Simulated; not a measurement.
# TiCl2 (singlet): the correlation ladder at a displaced geometry (v1), def2-SVP

An exercise on one series of results from a longer session: the logs are not shown, and one member is left open.

Computed with an electronic-structure code, Gaussian basis. Level: def2-SVP, core rule «outside noble gas», up to 19 orbitals frozen.

To be run: UHF; CCSD(T) on RHF; CCSD(T) on UHF; CISD; CCSDT(Q) on RHF; CASSCF and MRCISD+Q, 8 electrons in 8 orbitals; CASSCF and NEVPT2, 8 electrons in 8 orbitals.

12 further runs of the same task are left out: 9 that didn't finish, 3 set aside as unsound or not needed.

## What is computed

The geometry is a PBE0/def2-TZVP stationary point (not a proven minimum) with its atoms shifted at random (size 0.040 Å).

3 atoms, charge 0, spin multiplicity 1.

Atoms are counted from 1 here; the program's logs count them from 0.

Bond lengths: Ti1–Cl2 2.272 Å, Ti1–Cl3 2.208 Å. Angles: Cl2–Ti1–Cl3 178.6°.

The first run:

The input, in.yaml:

```yaml
crystal:
  periodic: [false, false, false]
  atoms:
    - {symbol: Ti, position_ang: [-0.015433, -0.009008, 0.021640]}
    - {symbol: Cl, position_ang: [-0.016266, -0.025151, -2.250453]}
    - {symbol: Cl, position_ang: [0.031698, 0.034159, 2.228813]}
basis:
  gaussian: {orbitals: def2-SVP}
magnetization: {spin_polarized: true, initial_magnetization: 0}
hamiltonian: {xc: hf}
output: {orbitals: {seedname: orbitals}}
```

The run is started by

```bash
dft run in.yaml --threads 1 --pin off --events-out ev --progress --plain --max-ram 2393MiB
```

Steps of the session up to this table: UHF; CCSD(T) on RHF; CCSD(T) on UHF; CISD; CCSDT(Q) on RHF; CASSCF and MRCISD+Q, 8 electrons in 8 orbitals; CASSCF and NEVPT2, 8 electrons in 8 orbitals.

One table of the session follows, with a row left open; its other results are not shown here.

| method | from RCCSDT(Q) (meV) |
| --- | --- |
| RHF | +9978.9 |
| UHF | +8974.2 |
| RMP2 | +1614.1 |
| UMP2 | +657.0 |
| RCCSD | +508.0 |
| UCCSD | -526.0 |
| RCCSD(T) | +236.7 |
| UCCSD(T) | ? |
| RCCSDT | +97.8 |
| RCCSDT(Q) | 0 |
| CASSCF frontier | +8305.0 |
| NEVPT2 frontier | +1401.7 |

Estimate the missing values for UCCSD(T).

**Answer.** from RCCSDT(Q) (meV): -844.3. In the column «from RCCSDT(Q) (meV)» it is the lowest.

Not comparable, so not listed: CISD; CASSCF and MRCISD+Q, 8 electrons in 8 orbitals (they don't share determinant, frozen orbitals or solution with the rows shown, or repeat one).

The program flags UCCSD(T), RCCSDT(Q) as in doubt (see the logs), so the zero of the table is itself unsure.

To keep in mind: The determinant is far from a pure spin state, so its energy mixes those of several spin states (harmless only where they are near-degenerate, as at dissociation). The report flags that the cluster equations may have other roots. The program flags UCCSD(T), RCCSDT(Q) as in doubt, so the zero of the table is itself unsure. Warnings: restricted reference is unstable; spin contamination. Restricted and unrestricted rows rest on different reference determinants; where their highest levels disagree by more than a few hundredths of an eV, they describe different states and don't form one ladder. Warnings in the runs' records: large orbital response, passed over end.

Timing: 7 timed runs behind this (inputs of 3 atoms) took 9 s to 3.5 min of wall time each (median 67 s), on one thread of Arm Neoverse V1. Of these: CCSD(T)/def2-SVP (2 runs), 29 s to 3.5 min each; CCSDT(Q)/def2-SVP, 2.5 min. This isn't a like-for-like benchmark. The hosts were shared, and the program was a development build.
